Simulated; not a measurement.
# LiAg3: one candidate structure

Aim: relax LiAg3 from this start, structure listed in a database for this formula (P6_3/mmc, No. 194), and see where it ends.

Method: DFT r2SCAN, scalar-relativistic, plane waves, PAW.

The structure is hexagonal, space group P6_3/mmc (No. 194). The conventional cell has a = 5.741 Å, b = 5.741 Å, c = 4.658 Å, α = 90.00°, β = 90.00°, γ = 120.00°. Li (site symmetry -6m2) has 12 Ag at 2.85 to 2.87 Å as nearest neighbours. Ag (site symmetry mm2) is surrounded by 8 Ag at 2.85 to 2.89 Å and 4 Li at 2.85 to 2.87 Å.

As a file:

```cif
data_structure
_symmetry_space_group_name_H-M 'P6_3/mmc'
_symmetry_Int_Tables_number 194
_cell_length_a 5.7409
_cell_length_b 5.7409
_cell_length_c 4.6584
_cell_angle_alpha 90.000
_cell_angle_beta 90.000
_cell_angle_gamma 120.000
_cell_volume 132.96
loop_
_atom_site_label
_atom_site_type_symbol
_atom_site_symmetry_multiplicity
_atom_site_Wyckoff_symbol
_atom_site_fract_x
_atom_site_fract_y
_atom_site_fract_z
_atom_site_occupancy
Li1 Li 2 d 0.33333 0.66667 0.75000 1
Ag1 Ag 6 h 0.16807 0.33615 0.25000 1
```

The structure above is the start of the run; the results belong to its end.

Formation energies count from the elements, computed with the same settings in runs not shown here.

```
                          quantity                                                                       value
                              cell  a = 5.696 Å, b = 5.696 Å, c = 4.715 Å, α = 90.00°, β = 90.00°, γ = 120.00°
                       space group                                                          P6_3/mmc (No. 194)
                            volume                                                               16.56 Å³/atom
                   gap on the mesh                                                                none (metal)
formation energy from the elements                                                              -0.111 eV/atom
```

In words: The space group stayed P6_3/mmc, and from the first guess the volume went from 16.62 to 16.56 Å³/atom. With -0.11 eV/atom it lies under the elements, which doesn't yet make it stable against other compounds of them.

Q: Write the input and the launch command of the relaxation that these results rest on.

A: The one used for the relaxation. It is one of several that fit.

File input.yaml:

```yaml
crystal:
  lattice:
    - [5.7408854795, 0.0, 0.0]
    - [-2.8704427397, 4.9717526655, 0.0]
    - [0.0, 0.0, 4.65837176]
  atoms:
    - { symbol: Li, position: [0.33333333, 0.66666667, 0.75] }
    - { symbol: Li, position: [0.66666667, 0.33333333, 0.25] }
    - { symbol: Ag, position: [0.1680733, 0.3361466, 0.25] }
    - { symbol: Ag, position: [0.1680733, 0.8319267, 0.25] }
    - { symbol: Ag, position: [0.6638534, 0.8319267, 0.25] }
    - { symbol: Ag, position: [0.8319267, 0.6638534, 0.75] }
    - { symbol: Ag, position: [0.8319267, 0.1680733, 0.75] }
    - { symbol: Ag, position: [0.3361466, 0.1680733, 0.75] }
basis:
  ecutwfc: 500
kpoints:
  mp_grid: { grid: [12, 12, 8] }
hamiltonian:
  xc: r2scan
scf:
  occupations: { method: gaussian, width: 0.1 }
output:
  forces: true
  stress: true
  eigenvalues: true
relax:
  adjacent_minimum: "off"
  f_tol: 0.01
  max_steps: 80
  cell: { stress_tol: 0.05 }
```

Run with:

```bash
> dft run input.yaml --threads 1 --pin off --max-ram 2560MiB --backend cpu --events-out ev --progress --plain --runs-dir out
```

Wall time of the runs with 8 atoms in the input: r2SCAN single point, 26 s; r2SCAN cell relaxation, 8.9 min. They ran on one thread of Arm Neoverse V1. This isn't a like-for-like benchmark. The hosts were shared, so the times are rough. The program was a development build.
